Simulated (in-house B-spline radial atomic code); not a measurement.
**Cs¹²⁺: excited configurations in jj coupling**

Aim: the energies of several excited configurations of Cs¹²⁺ above a reference configuration, each from its own self-consistent run.

Program: in-house B-spline radial atomic code version 1. Level of theory: Dirac-Hartree-Fock, average of configuration, Fermi nucleus, basis-set limit. These are calculated values, not measurements, unless marked.

## 1. What is computed

```
element       : caesium (Z = 55)
charge        : +12
electrons     : 43
configuration : 1s2 2s2 2p6 3s2 3p6 3d10 4s2 4p6 4d-4 4d+3
Hamiltonian   : Dirac-Coulomb
nucleus       : Fermi, rms radius 4.804 fm
```

In configurations, a minus sign after the shell means j = l − 1/2 and a plus sign j = l + 1/2; the count of electrons follows.

Input settings:

```ini
Z = 55
electrons = 43.0
configuration = 1s2 2s2 2p6 3s2 3p6 3d10 4s2 4p6 4d-4 4d+3
hamiltonian = dirac
method = hf
spin_polarised = False
nucleus = fermi
rms_radius = 4.8041
mass_number = 133
atomic_mass = 132.905451958
speed_of_light = 137.035999084
```

The reference is known from an earlier run: -7740.964430 hartree in all. Up to eight levels, counted from the top:

| orbital | occupation | energy (eV) | <r> (bohr) |
| --- | --- | --- | --- |
| 3p3/2 | 4 | -1248.76 | 0.2985 |
| 3d3/2 | 4 | -989.77 | 0.2695 |
| 3d5/2 | 6 | -973.47 | 0.2737 |
| 4s1/2 | 2 | -460.59 | 0.6787 |
| 4p1/2 | 2 | -405.65 | 0.6981 |
| 4p3/2 | 4 | -385.50 | 0.7204 |
| 4d3/2 | 4 | -294.58 | 0.7666 |
| 4d5/2 | 3 | -291.19 | 0.7741 |

## 2. Run with 1s2 2s2 2p6 3s2 3p6 3d10 4s2 4p-2 4p+3 4d-4 4d+3 5g+1

Changes to the settings of step 1:

```diff
@@ -2,3 +2,3 @@
 electrons = 43.0
-configuration = 1s2 2s2 2p6 3s2 3p6 3d10 4s2 4p6 4d-4 4d+3
+configuration = 1s2 2s2 2p6 3s2 3p6 3d10 4s2 4p-2 4p+3 4d-4 4d+3 5g+1
 hamiltonian = dirac
```

From the run's result record (rounded, not every field):

```text
{
  "status": "converged",
  "scf [iteration, energy, orbital gradient]": [
    [1, -7707.06823038, 1.33],
    [2, -7728.18218384, 0.426],
    [3, -7730.0397964, 0.13],
    [4, -7730.25678861, 0.0468],
    [5, -7730.28391347, 0.0179],
    [6, -7730.2866995, 0.000875],
    [7, -7730.28670912, 4.35e-05],
    [8, -7730.28670913, 1.63e-06],
    [9, -7730.28670913, 2.19e-07]
  ],
  "energy [hartree]": {"total": -7730.28670913, "kinetic": 8235.19826595, "nuclear": -18420.1225579, "coulomb": 2633.52516484, "exact_exchange": -178.887582001},
  "breit [hartree]": {"gaunt": 6.839286, "retardation": -0.7060312, "frequency_dependence": -0.07071948},
  "qed [hartree]": {"self_energy": 4.686434, "uehling": -0.6600834, "wichmann_kroll": 0.01612652},
  "recoil [hartree]": 0.0214082,
  "total_with_corrections [hartree]": -7720.16028874,
  "orbitals [hartree, bohr; first row names the columns]": [
    ["name", "occ", "eps", "<r>"],
    ["1s1/2", 2.0, -1339.3029, 0.026103],
    ["2s1/2", 2.0, -221.61569, 0.11152],
    ["2p1/2", 2.0, -208.53952, 0.094102],
    ["2p3/2", 4.0, -195.4828, 0.09994],
    ["3s1/2", 2.0, -54.734609, 0.29661],
    ["3p1/2", 2.0, -49.245876, 0.28698],
    ["3p3/2", 4.0, -46.640148, 0.29866],
    ["3d3/2", 4.0, -37.157618, 0.26912],
    ["3d5/2", 6.0, -36.548892, 0.27335],
    ["4s1/2", 2.0, -17.413721, 0.6737],
    ["4p1/2", 2.0, -15.462701, 0.69148],
    ["4p3/2", 3.0, -14.729661, 0.71273],
    ["4d3/2", 4.0, -11.358624, 0.75406],
    ["4d5/2", 3.0, -11.182226, 0.76241],
    ["5g9/2", 1.0, -3.433375, 2.0357]
  ],
  "sum_r [bohr^k]": {"-1": 334.9163, "1": 18.14933, "2": 14.75121},
  "energy_minus_base [hartree]": 10.6777213,
  "energy_minus_base_with_corrections [hartree]": 10.6681507
}
```

Run time: 1.6 s. Hardware: 1 thread, shared host.

energy_minus_base is the energy less that of the reference run.

## 3. Run with 1s2 2s2 2p6 3s2 3p6 3d10 4s2 4p6 4d+6 8g-1

Changes to the settings of step 2:

```diff
@@ -2,3 +2,3 @@
 electrons = 43.0
-configuration = 1s2 2s2 2p6 3s2 3p6 3d10 4s2 4p-2 4p+3 4d-4 4d+3 5g+1
+configuration = 1s2 2s2 2p6 3s2 3p6 3d10 4s2 4p6 4d+6 8g-1
 hamiltonian = dirac
```

From the record:

```text
{
  "status": "converged",
  "scf [iteration, energy, orbital gradient]": [
    [1, -7708.52211466, 1.32],
    [2, -7729.66490059, 0.395],
    [3, -7731.07961014, 0.129],
    [4, -7731.25677783, 0.0495],
    [5, -7731.2813651, 0.0161],
    [6, -7731.28340761, 0.000696],
    [7, -7731.28341152, 2.91e-05],
    [8, -7731.28341153, 1.51e-06],
    [9, -7731.28341153, 1.81e-07]
  ],
  "energy [hartree]": {"total": -7731.28341153, "kinetic": 8235.70093119, "nuclear": -18408.5453725, "coulomb": 2622.51412728, "exact_exchange": -180.953097461},
  "breit [hartree]": {"gaunt": 6.839487, "retardation": -0.707864, "frequency_dependence": -0.07148982},
  "qed [hartree]": {"self_energy": 4.688519, "uehling": -0.6600755, "wichmann_kroll": 0.01612646},
  "recoil [hartree]": 0.02141232,
  "total_with_corrections [hartree]": -7721.15729641,
  "orbitals [hartree, bohr; first row names the columns]": [
    ["name", "occ", "eps", "<r>"],
    ["1s1/2", 2.0, -1339.5401, 0.026104],
    ["2s1/2", 2.0, -221.92221, 0.11152],
    ["2p1/2", 2.0, -208.75107, 0.094082],
    ["2p3/2", 4.0, -195.83564, 0.099946],
    ["3s1/2", 2.0, -55.046292, 0.29657],
    ["3p1/2", 2.0, -49.520223, 0.28683],
    ["3p3/2", 4.0, -46.978949, 0.29829],
    ["3d3/2", 4.0, -37.338859, 0.26995],
    ["3d5/2", 6.0, -36.927619, 0.27269],
    ["4s1/2", 2.0, -17.805139, 0.67362],
    ["4p1/2", 2.0, -15.403925, 0.69212],
    ["4p3/2", 4.0, -15.182975, 0.71273],
    ["4d5/2", 6.0, -11.581528, 0.76116],
    ["8g7/2", 1.0, -1.3439986, 6.4544]
  ],
  "sum_r [bohr^k]": {"-1": 334.7058, "1": 22.54287, "2": 57.40005},
  "energy_minus_base [hartree]": 9.68101894,
  "energy_minus_base_with_corrections [hartree]": 9.67114304
}
```

It took 1.5 s on 1 thread, shared host.

## 4. 1s2 2s2 2p6 3s2 3p6 3d-4 3d+5 4s2 4p6 4d-1 4d+6 8p-1

Changes to the settings of step 3:

```diff
@@ -2,3 +2,3 @@
 electrons = 43.0
-configuration = 1s2 2s2 2p6 3s2 3p6 3d10 4s2 4p6 4d+6 8g-1
+configuration = 1s2 2s2 2p6 3s2 3p6 3d-4 3d+5 4s2 4p6 4d-1 4d+6 8p-1
 hamiltonian = dirac
```

From the record:

```text
{
  "status": "converged",
  "scf [iteration, energy, orbital gradient]": [
    [1, -7678.71923436, 1.42],
    [2, -7704.72702251, 0.597],
    [3, -7706.86874793, 0.199],
    [4, -7707.1318244, 0.0719],
    [5, -7707.16595658, 0.0208],
    [6, -7707.16926382, 0.000879],
    [7, -7707.16927148, 4.73e-05],
    [8, -7707.16927149, 1.82e-06],
    [9, -7707.16927149, 1.49e-07]
  ],
  "energy [hartree]": {"total": -7707.16927149, "kinetic": 8212.78423216, "nuclear": -18325.4384278, "coulomb": 2582.20172258, "exact_exchange": -176.716798429},
  "breit [hartree]": {"gaunt": 6.825889, "retardation": -0.7060811, "frequency_dependence": -0.07154533},
  "qed [hartree]": {"self_energy": 4.690551, "uehling": -0.6603965, "wichmann_kroll": 0.01613433},
  "recoil [hartree]": 0.02142094,
  "total_with_corrections [hartree]": -7697.05329912,
  "orbitals [hartree, bohr; first row names the columns]": [
    ["name", "occ", "eps", "<r>"],
    ["1s1/2", 2.0, -1341.099, 0.026104],
    ["2s1/2", 2.0, -223.48327, 0.11147],
    ["2p1/2", 2.0, -210.38334, 0.09406],
    ["2p3/2", 4.0, -197.36446, 0.099871],
    ["3s1/2", 2.0, -55.995059, 0.29503],
    ["3p1/2", 2.0, -50.563454, 0.28497],
    ["3p3/2", 4.0, -47.851891, 0.29641],
    ["3d3/2", 4.0, -38.509784, 0.26708],
    ["3d5/2", 5.0, -38.024807, 0.27275],
    ["4s1/2", 2.0, -18.077076, 0.66632],
    ["4p1/2", 2.0, -15.740829, 0.68305],
    ["4p3/2", 4.0, -15.40595, 0.70384],
    ["4d3/2", 1.0, -11.849331, 0.74034],
    ["4d5/2", 6.0, -11.760378, 0.74603],
    ["8p1/2", 1.0, -1.9363442, 4.9855]
  ],
  "sum_r [bohr^k]": {"-1": 333.1948, "1": 21.35666, "2": 38.11374},
  "energy_minus_base [hartree]": 33.795159,
  "energy_minus_base_with_corrections [hartree]": 33.7751403
}
```

Run time: 1.5 s. Hardware: 1 thread, shared host.

## 5. Run with 1s2 2s2 2p6 3s2 3p6 3d10 4s2 4p6 4d-4 4d+2 8f+1

Changes to the settings of step 4:

```diff
@@ -2,3 +2,3 @@
 electrons = 43.0
-configuration = 1s2 2s2 2p6 3s2 3p6 3d-4 3d+5 4s2 4p6 4d-1 4d+6 8p-1
+configuration = 1s2 2s2 2p6 3s2 3p6 3d10 4s2 4p6 4d-4 4d+2 8f+1
 hamiltonian = dirac
```

From the record:

```text
{
  "status": "converged",
  "scf [iteration, energy, orbital gradient]": [
    [1, -7708.99866447, 1.32],
    [2, -7729.98640181, 0.415],
    [3, -7731.57397204, 0.13],
    [4, -7731.76725223, 0.0476],
    [5, -7731.79245768, 0.0177],
    [6, -7731.79488628, 0.000727],
    [7, -7731.79489194, 2.88e-05],
    [8, -7731.79489195, 9.81e-07],
    [9, -7731.79489195, 7.63e-08]
  ],
  "energy [hartree]": {"total": -7731.79489195, "kinetic": 8237.00401453, "nuclear": -18412.3116059, "coulomb": 2623.5303488, "exact_exchange": -180.017649348},
  "breit [hartree]": {"gaunt": 6.850075, "retardation": -0.7078653, "frequency_dependence": -0.07127941},
  "qed [hartree]": {"self_energy": 4.687283, "uehling": -0.660064, "wichmann_kroll": 0.01612618},
  "recoil [hartree]": 0.0214112,
  "total_with_corrections [hartree]": -7721.65920583,
  "orbitals [hartree, bohr; first row names the columns]": [
    ["name", "occ", "eps", "<r>"],
    ["1s1/2", 2.0, -1339.4701, 0.026104],
    ["2s1/2", 2.0, -221.85957, 0.11152],
    ["2p1/2", 2.0, -208.77576, 0.09411],
    ["2p3/2", 4.0, -195.72339, 0.099935],
    ["3s1/2", 2.0, -54.995137, 0.2966],
    ["3p1/2", 2.0, -49.499493, 0.287],
    ["3p3/2", 4.0, -46.912863, 0.29821],
    ["3d3/2", 4.0, -37.414471, 0.26914],
    ["3d5/2", 6.0, -36.792575, 0.27345],
    ["4s1/2", 2.0, -17.776318, 0.674],
    ["4p1/2", 2.0, -15.773039, 0.69204],
    ["4p3/2", 4.0, -14.960326, 0.71387],
    ["4d3/2", 4.0, -11.66189, 0.75478],
    ["4d5/2", 2.0, -11.526087, 0.76203],
    ["8f7/2", 1.0, -1.4839973, 6.1068]
  ],
  "sum_r [bohr^k]": {"-1": 334.7743, "1": 22.1781, "2": 52.18625},
  "energy_minus_base [hartree]": 9.16953851,
  "energy_minus_base_with_corrections [hartree]": 9.16923363
}
```

Wall time 1.6 s (1 thread, shared host).

## 6. Configuration 1s2 2s2 2p6 3s2 3p6 3d-3 3d+6 4s2 4p6 4d-2 4d+5 5s1

Changes to the settings of step 5:

```diff
@@ -2,3 +2,3 @@
 electrons = 43.0
-configuration = 1s2 2s2 2p6 3s2 3p6 3d10 4s2 4p6 4d-4 4d+2 8f+1
+configuration = 1s2 2s2 2p6 3s2 3p6 3d-3 3d+6 4s2 4p6 4d-2 4d+5 5s1
 hamiltonian = dirac
```

From the record:

```text
{
  "status": "converged",
  "scf [iteration, energy, orbital gradient]": [
    [1, -7684.21137239, 1.57],
    [2, -7709.39652282, 0.522],
    [3, -7711.9419694, 0.179],
    [4, -7712.24115812, 0.0633],
    [5, -7712.27743451, 0.02],
    [6, -7712.28139807, 0.0011],
    [7, -7712.28140918, 3.08e-05],
    [8, -7712.28140919, 1.48e-06],
    [9, -7712.28140919, 8.22e-08]
  ],
  "energy [hartree]": {"total": -7712.28140919, "kinetic": 8217.47398285, "nuclear": -18357.6426063, "coulomb": 2603.99221239, "exact_exchange": -176.104998151},
  "breit [hartree]": {"gaunt": 6.817691, "retardation": -0.7063313, "frequency_dependence": -0.07169264},
  "qed [hartree]": {"self_energy": 4.695108, "uehling": -0.6608361, "wichmann_kroll": 0.01614491},
  "recoil [hartree]": 0.0214387,
  "total_with_corrections [hartree]": -7702.1698862,
  "orbitals [hartree, bohr; first row names the columns]": [
    ["name", "occ", "eps", "<r>"],
    ["1s1/2", 2.0, -1340.5479, 0.026104],
    ["2s1/2", 2.0, -222.94382, 0.11147],
    ["2p1/2", 2.0, -209.73523, 0.094007],
    ["2p3/2", 4.0, -196.87715, 0.099899],
    ["3s1/2", 2.0, -55.451251, 0.295],
    ["3p1/2", 2.0, -49.803314, 0.28529],
    ["3p3/2", 4.0, -47.399108, 0.29626],
    ["3d3/2", 3.0, -37.953308, 0.266],
    ["3d5/2", 6.0, -37.482312, 0.27037],
    ["4s1/2", 2.0, -17.575363, 0.66692],
    ["4p1/2", 2.0, -15.312641, 0.68496],
    ["4p3/2", 4.0, -14.852517, 0.70572],
    ["4d3/2", 2.0, -11.321943, 0.74673],
    ["4d5/2", 5.0, -11.261739, 0.75077],
    ["5s1/2", 1.0, -7.4336027, 1.3498]
  ],
  "sum_r [bohr^k]": {"-1": 333.7803, "1": 17.75234, "2": 12.50098},
  "energy_minus_base [hartree]": 28.6830213,
  "energy_minus_base_with_corrections [hartree]": 28.6585533
}
```

Wall time 1.4 s (1 thread, shared host).

## 7. Configuration 1s2 2s2 2p6 3s2 3p6 3d10 4s2 4p6 4d-3 4d+4

Changes to the settings of step 6:

```diff
@@ -2,3 +2,3 @@
 electrons = 43.0
-configuration = 1s2 2s2 2p6 3s2 3p6 3d-3 3d+6 4s2 4p6 4d-2 4d+5 5s1
+configuration = 1s2 2s2 2p6 3s2 3p6 3d10 4s2 4p6 4d-3 4d+4
 hamiltonian = dirac
```

From the record:

```text
{
  "status": "converged",
  "scf [iteration, energy, orbital gradient]": [
    [1, -7718.43516013, 1.3],
    [2, -7738.65727815, 0.434],
    [3, -7740.60137303, 0.128],
    [4, -7740.82361419, 0.0457],
    [5, -7740.84995081, 0.0181],
    [6, -7740.85296066, 0.00104],
    [7, -7740.8529719, 4.36e-05],
    [8, -7740.85297191, 2.23e-06],
    [9, -7740.85297191, 1.78e-07]
  ],
  "energy [hartree]": {"total": -7740.85297191, "kinetic": 8245.64603566, "nuclear": -18470.5848757, "coulomb": 2664.81259043, "exact_exchange": -180.726722348},
  "breit [hartree]": {"gaunt": 6.848462, "retardation": -0.7083486, "frequency_dependence": -0.07129374},
  "qed [hartree]": {"self_energy": 4.686979, "uehling": -0.659984, "wichmann_kroll": 0.01612422},
  "recoil [hartree]": 0.02141404,
  "total_with_corrections [hartree]": -7730.71961893,
  "orbitals [hartree, bohr; first row names the columns]": [
    ["name", "occ", "eps", "<r>"],
    ["1s1/2", 2.0, -1338.3987, 0.026103],
    ["2s1/2", 2.0, -220.78323, 0.11153],
    ["2p1/2", 2.0, -207.66718, 0.094108],
    ["2p3/2", 4.0, -194.6637, 0.099948],
    ["3s1/2", 2.0, -53.97952, 0.29678],
    ["3p1/2", 2.0, -48.470941, 0.28716],
    ["3p3/2", 4.0, -45.903698, 0.2985],
    ["3d3/2", 4.0, -36.351081, 0.26998],
    ["3d5/2", 6.0, -35.803643, 0.27361],
    ["4s1/2", 2.0, -16.931297, 0.67863],
    ["4p1/2", 2.0, -14.81377, 0.69812],
    ["4p3/2", 4.0, -14.219731, 0.72012],
    ["4d3/2", 3.0, -10.817471, 0.76613],
    ["4d5/2", 4.0, -10.712681, 0.77383]
  ],
  "sum_r [bohr^k]": {"-1": 335.8338, "1": 16.97444, "2": 11.02423},
  "energy_minus_base [hartree]": 0.11145855,
  "energy_minus_base_with_corrections [hartree]": 0.108820531
}
```

It took 1.2 s on 1 thread, shared host.

## 8. Run with 1s2 2s2 2p6 3s2 3p6 3d10 4s2 4p6 4d-2 4d+5

Changes to the settings of step 7:

```diff
@@ -2,3 +2,3 @@
 electrons = 43.0
-configuration = 1s2 2s2 2p6 3s2 3p6 3d10 4s2 4p6 4d-3 4d+4
+configuration = 1s2 2s2 2p6 3s2 3p6 3d10 4s2 4p6 4d-2 4d+5
 hamiltonian = dirac
```

From the record:

```text
{
  "status": "converged",
  "scf [iteration, energy, orbital gradient]": [
    [1, -7718.35243093, 1.3],
    [2, -7738.59178417, 0.434],
    [3, -7740.51198879, 0.138],
    [4, -7740.73215834, 0.0499],
    [5, -7740.75838166, 0.018],
    [6, -7740.76135183, 0.00102],
    [7, -7740.76136274, 4.06e-05],
    [8, -7740.76136275, 2.13e-06],
    [9, -7740.76136275, 1.91e-07]
  ],
  "energy [hartree]": {"total": -7740.76136275, "kinetic": 8245.36242467, "nuclear": -18469.8838553, "coulomb": 2664.63653849, "exact_exchange": -180.87647058},
  "breit [hartree]": {"gaunt": 6.845876, "retardation": -0.7083498, "frequency_dependence": -0.0713441},
  "qed [hartree]": {"self_energy": 4.687273, "uehling": -0.6599864, "wichmann_kroll": 0.01612427},
  "recoil [hartree]": 0.02141401,
  "total_with_corrections [hartree]": -7730.63035522,
  "orbitals [hartree, bohr; first row names the columns]": [
    ["name", "occ", "eps", "<r>"],
    ["1s1/2", 2.0, -1338.4117, 0.026103],
    ["2s1/2", 2.0, -220.79424, 0.11153],
    ["2p1/2", 2.0, -207.65718, 0.0941],
    ["2p3/2", 4.0, -194.68671, 0.09995],
    ["3s1/2", 2.0, -53.98775, 0.29678],
    ["3p1/2", 2.0, -48.471712, 0.28712],
    ["3p3/2", 4.0, -45.915638, 0.29852],
    ["3d3/2", 4.0, -36.328462, 0.27007],
    ["3d5/2", 6.0, -35.832335, 0.27353],
    ["4s1/2", 2.0, -16.935786, 0.67856],
    ["4p1/2", 2.0, -14.71999, 0.69814],
    ["4p3/2", 4.0, -14.272275, 0.71988],
    ["4d3/2", 2.0, -10.808832, 0.76613],
    ["4d5/2", 5.0, -10.724103, 0.77354]
  ],
  "sum_r [bohr^k]": {"-1": 335.8211, "1": 16.97952, "2": 11.03311},
  "energy_minus_base [hartree]": 0.203067712,
  "energy_minus_base_with_corrections [hartree]": 0.198084233
}
```

Wall time 1.1 s (1 thread, shared host).

## 9. The excitation energies

| net move | configuration | energy above the reference (eV) | with Breit, QED, recoil (eV) | largest <r> (bohr) |
| --- | --- | --- | --- | --- |
| 4d3/2 → 4d5/2 | 1s2 2s2 2p6 3s2 3p6 3d10 4s2 4p6 4d-3 4d+4 | 3.033 | 2.961 | 0.774 |
| 2×4d3/2 → 2×4d5/2 | 1s2 2s2 2p6 3s2 3p6 3d10 4s2 4p6 4d-2 4d+5 | 5.526 | 5.390 | 0.774 |
| 4d5/2 → 8f7/2 | 1s2 2s2 2p6 3s2 3p6 3d10 4s2 4p6 4d-4 4d+2 8f+1 | 249.52 | 249.51 | 6.11 |
| 4×4d3/2 → 3×4d5/2, 8g7/2 | 1s2 2s2 2p6 3s2 3p6 3d10 4s2 4p6 4d+6 8g-1 | 263.43 | 263.17 | 6.45 |
| 4p3/2 → 5g9/2 | 1s2 2s2 2p6 3s2 3p6 3d10 4s2 4p-2 4p+3 4d-4 4d+3 5g+1 | 290.56 | 290.30 | 2.04 |
| 3d3/2, 2×4d3/2 → 2×4d5/2, 5s | 1s2 2s2 2p6 3s2 3p6 3d-3 3d+6 4s2 4p6 4d-2 4d+5 5s1 | 780.50 | 779.84 | 1.35 |
| 3d5/2, 3×4d3/2 → 3×4d5/2, 8p1/2 | 1s2 2s2 2p6 3s2 3p6 3d-4 3d+5 4s2 4p6 4d-1 4d+6 8p-1 | 919.61 | 919.07 | 4.99 |

The lowest of them is 4d3/2 → 4d5/2 at 3.033 eV and the highest 3d5/2, 3×4d3/2 → 3×4d5/2, 8p1/2 at 919.61 eV. Koopmans' estimate of the ionisation threshold is 291.19 eV; 2 configurations exceed it by over 2 % and could autoionise. Two partly filled shells share a symmetry and can mix in the average, which may lower the energy, for: 3d3/2, 2×4d3/2 → 2×4d5/2, 5s. These are averages over configurations, without correlation, not spectroscopic levels.
